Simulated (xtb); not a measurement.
# C2H10GeSi2 (SMILES C=[CH][GeH2][SiH2][SiH3]): GFN2-xTB

What is the vertical ionisation energy of C2H10GeSi2 at GFN2-xTB? 

The calculation is run with xtb 6.7.1.

14 further runs of the same task are left out: 14 set aside as unsound or not needed.

### 1 Starting point

C2H10GeSi2: 15 atoms, total charge 0, spin state singlet. SMILES: `C=[CH][GeH2][SiH2][SiH3]`. The shape comes from GFN2-xTB, which is rough for such elements, and wasn't checked as a minimum. This is one conformer, not always the lowest.

Bond lengths: C1–C2 1.323 Å, C2–Ge3 1.958 Å, Ge3–Si4 2.352 Å, Si4–Si5 2.317 Å, C1–H6 1.081 Å, C1–H7 1.080 Å, C2–H8 1.083 Å, Ge3–H9 1.514 Å, Ge3–H10 1.514 Å, Si4–H11 1.470 Å, Si4–H12 1.470 Å, Si5–H13 1.467 Å, Si5–H14 1.464 Å, Si5–H15 1.466 Å. Some angles: C1–C2–Ge3 123.7°, C2–Ge3–Si4 114.2°, Ge3–Si4–Si5 112.1°, C1–C2–H8 118.6°, Ge3–C2–H8 117.7°, C2–C1–H6 122.8°, C2–C1–H7 121.5°, C2–Ge3–H9 105.2°, C2–Ge3–H10 106.0°, Si4–Ge3–H9 116.5°.

### 2 Energy and gradient at GFN2-xTB

File xtb.inp:

```
$chrg 0
$spin 0
$end
```

File in.coord:

```
$coord angs
    -0.2939500     1.5544300     1.7936800  C
     0.1834600     0.3591300     2.0996600  C
     1.1901100    -0.7604500     0.8482900  Ge
    -0.0412000    -1.4531500    -1.0317600  Si
    -0.8450600     0.3419400    -2.2565900  Si
    -0.8600600     2.1552800     2.4908800  H
    -0.1267600     1.9972800     0.8225000  H
    -0.0137400    -0.0408000     3.0870000  H
     1.7980500    -1.8564100     1.6977800  H
     2.4113700     0.0446900     0.4591000  H
    -1.1232300    -2.3248100    -0.5518500  H
     0.8204900    -2.3363800    -1.8297800  H
     0.2276800     1.2722400    -2.6250100  H
    -1.4941500    -0.0727700    -3.5016400  H
    -1.8330200     1.1197800    -1.5022500  H
$end
```

Run with:

```bash
$ xtb --input xtb.inp --grad -- in.coord > run.log
```

Output:

```text
* xtb version 6.7.1
[...]
          :  # basis functions                  48          :
[...]
          :  # electrons                        30          :
[...]
          :  Hamiltonian                  GFN2-xTB          :
[...]
          :  net charge                          0          :
          :  unpaired electrons                  0          :
[...]
   *** convergence criteria satisfied after 15 iterations ***
[...]
         ::                     SUMMARY                     ::
         :::::::::::::::::::::::::::::::::::::::::::::::::::::
         :: total energy             -14.701875183892 Eh    ::
         :: gradient norm              0.000741876911 Eh/a0 ::
         :: HOMO-LUMO gap              3.857051323310 eV    ::
         ::.................................................::
         :: SCC energy               -14.882336355123 Eh    ::
         :: -> isotropic ES            0.017940543780 Eh    ::
         :: -> anisotropic ES          0.003161078027 Eh    ::
         :: -> anisotropic XC          0.010810230962 Eh    ::
         :: -> dispersion             -0.011454524432 Eh    ::
         :: repulsion energy           0.180461171231 Eh    ::
         :: add. restraining           0.000000000000 Eh    ::
         :: total charge              -0.000000000000 e     ::
         :::::::::::::::::::::::::::::::::::::::::::::::::::::
[...]
        15        2.0000           -0.3660387              -9.9604 (HOMO)
        16                         -0.2242947              -6.1034 (LUMO)
[...]
     #   Z          covCN         q      C6AA      α(0)
     1   6 C        2.854    -0.079    29.961     8.971
     2   6 C        2.795    -0.087    30.173     8.998
     3  32 Ge       3.713     0.044   171.050    23.481
     4  14 Si       3.706     0.349   100.942    19.240
     5  14 Si       3.694     0.368   100.515    19.203
     6   1 H        0.926     0.029     2.596     2.520
     7   1 H        0.926     0.028     2.613     2.528
     8   1 H        0.925     0.030     2.591     2.517
     9   1 H        0.935    -0.054     4.184     3.198
    10   1 H        0.935    -0.068     4.553     3.336
    11   1 H        0.916    -0.112     6.014     3.836
    12   1 H        0.917    -0.111     5.966     3.820
    13   1 H        0.917    -0.110     5.944     3.813
    14   1 H        0.918    -0.116     6.164     3.883
[...]
     #   Z sym  total        # sym  WBO       # sym  WBO       # sym  WBO
 ---------------------------------------------------------------------------
     1   6 C    3.992 --     2 C    1.982     7 H    0.974     6 H    0.972
     2   6 C    3.973 --     1 C    1.982     8 H    0.963     3 Ge   0.912
     3  32 Ge   3.600 --     2 C    0.912    10 H    0.871     9 H    0.868
                             4 Si   0.745
     4  14 Si   3.611 --    12 H    0.881    11 H    0.880     5 Si   0.845
                             3 Ge   0.745
     5  14 Si   3.656 --    14 H    0.899    15 H    0.897    13 H    0.897
                             4 Si   0.845
     6   1 H    0.999 --     1 C    0.972
     7   1 H    0.999 --     1 C    0.974
     8   1 H    0.999 --     2 C    0.963
     9   1 H    0.996 --     3 Ge   0.868
    10   1 H    0.995 --     3 Ge   0.871
[...]
molecular dipole:
                 x           y           z       tot (Debye)
 q only:       -0.320      -0.168      -0.538
   full:       -0.400      -0.016      -0.294       1.263
molecular quadrupole (traceless):
[...]
          | TOTAL ENERGY              -14.701875183892 Eh   |
          | GRADIENT NORM               0.000741876911 Eh/α |
          | HOMO-LUMO GAP               3.857051323310 eV   |
           -------------------------------------------------
[...]
```

Standard error:

```text
normal termination of xtb
```

Wall time 0.059 s (1 thread of Intel Xeon Platinum 8259CL at 2.50GHz (Skylake/Cascade Lake), shared host).

### 3 The doublet cation, same level

File coord:

```
$coord angs
    -0.2939500     1.5544300     1.7936800  C
     0.1834600     0.3591300     2.0996600  C
     1.1901100    -0.7604500     0.8482900  Ge
    -0.0412000    -1.4531500    -1.0317600  Si
    -0.8450600     0.3419400    -2.2565900  Si
    -0.8600600     2.1552800     2.4908800  H
    -0.1267600     1.9972800     0.8225000  H
    -0.0137400    -0.0408000     3.0870000  H
     1.7980500    -1.8564100     1.6977800  H
     2.4113700     0.0446900     0.4591000  H
    -1.1232300    -2.3248100    -0.5518500  H
     0.8204900    -2.3363800    -1.8297800  H
     0.2276800     1.2722400    -2.6250100  H
    -1.4941500    -0.0727700    -3.5016400  H
    -1.8330200     1.1197800    -1.5022500  H
$end
```

Run with:

```bash
$ xtb coord -c 1 --uhf 1 --gfn 2 --grad -P 1 | tee coord.out
```

Output, cut to the lines that bear on the results:

```text
* xtb version 6.7.1
[...]
          :  # basis functions                  48          :
[...]
          :  # electrons                        29          :
[...]
          :  Hamiltonian                  GFN2-xTB          :
[...]
          :  net charge                          1          :
          :  unpaired electrons                  1          :
[...]
   *** convergence criteria satisfied after 18 iterations ***
[...]
         ::                     SUMMARY                     ::
         :::::::::::::::::::::::::::::::::::::::::::::::::::::
         :: total energy             -14.247121216286 Eh    ::
         :: gradient norm              0.055136651149 Eh/a0 ::
         :: HOMO-LUMO gap              3.731493124838 eV    ::
         ::.................................................::
         :: SCC energy               -14.427582387517 Eh    ::
         :: -> isotropic ES            0.101108875203 Eh    ::
         :: -> anisotropic ES         -0.007480056803 Eh    ::
         :: -> anisotropic XC          0.008284330981 Eh    ::
         :: -> dispersion             -0.009612112961 Eh    ::
         :: repulsion energy           0.180461171231 Eh    ::
         :: add. restraining           0.000000000000 Eh    ::
         :: total charge               1.000000000000 e     ::
         :::::::::::::::::::::::::::::::::::::::::::::::::::::
[...]
        15        1.0001           -0.5431487             -14.7798 (HOMO)
        16                         -0.4060189             -11.0483 (LUMO)
[...]
molecular dipole:
                 x           y           z       tot (Debye)
 q only:       -0.338      -0.603      -1.244
   full:       -0.324      -0.800      -1.122       3.599
molecular quadrupole (traceless):
[...]
          | TOTAL ENERGY              -14.247121216286 Eh   |
          | GRADIENT NORM               0.055136651149 Eh/α |
          | HOMO-LUMO GAP               3.731493124838 eV   |
           -------------------------------------------------
[...]
```

Standard error:

```text
normal termination of xtb
```

Wall time 0.059 s (1 thread of Intel Xeon Platinum 8259CL at 2.50GHz (Skylake/Cascade Lake), shared host).

### 4 Summary of results

Level: GFN2-xTB.

```
                                          quantity          value
                  singlet C2H10GeSi2: total energy   -14.70188 Eh
                 singlet C2H10GeSi2: dipole moment         1.26 D
                   singlet C2H10GeSi2: HOMO energy       -9.96 eV
                   singlet C2H10GeSi2: LUMO energy       -6.10 eV
                 singlet C2H10GeSi2: HOMO–LUMO gap        3.86 eV
             singlet C2H10GeSi2: dispersion energy  -30.07 kJ/mol
      singlet C2H10GeSi2: largest force on an atom     0.022 eV/Å
singlet C2H10GeSi2: mean polarisability (D4 model)    113.2 bohr³
                      doublet cation: total energy   -14.24712 Eh
       doublet cation: HOMO energy (partly filled)      -14.78 eV
                       doublet cation: LUMO energy      -11.05 eV
                 doublet cation: dispersion energy  -25.24 kJ/mol
          doublet cation: largest force on an atom     1.698 eV/Å
    doublet cation: mean polarisability (D4 model)    106.0 bohr³
vertical ionisation energy (to the doublet cation)      12.374 eV
```

The vertical ionisation energy comes to 12.37 eV (285 kcal/mol). xTB total energies overstate such differences by several eV unless an empirical shift is taken off; none is applied here. Mulliken charges (doublet cation) run from -0.07 on C2 to +0.46 on Si4.
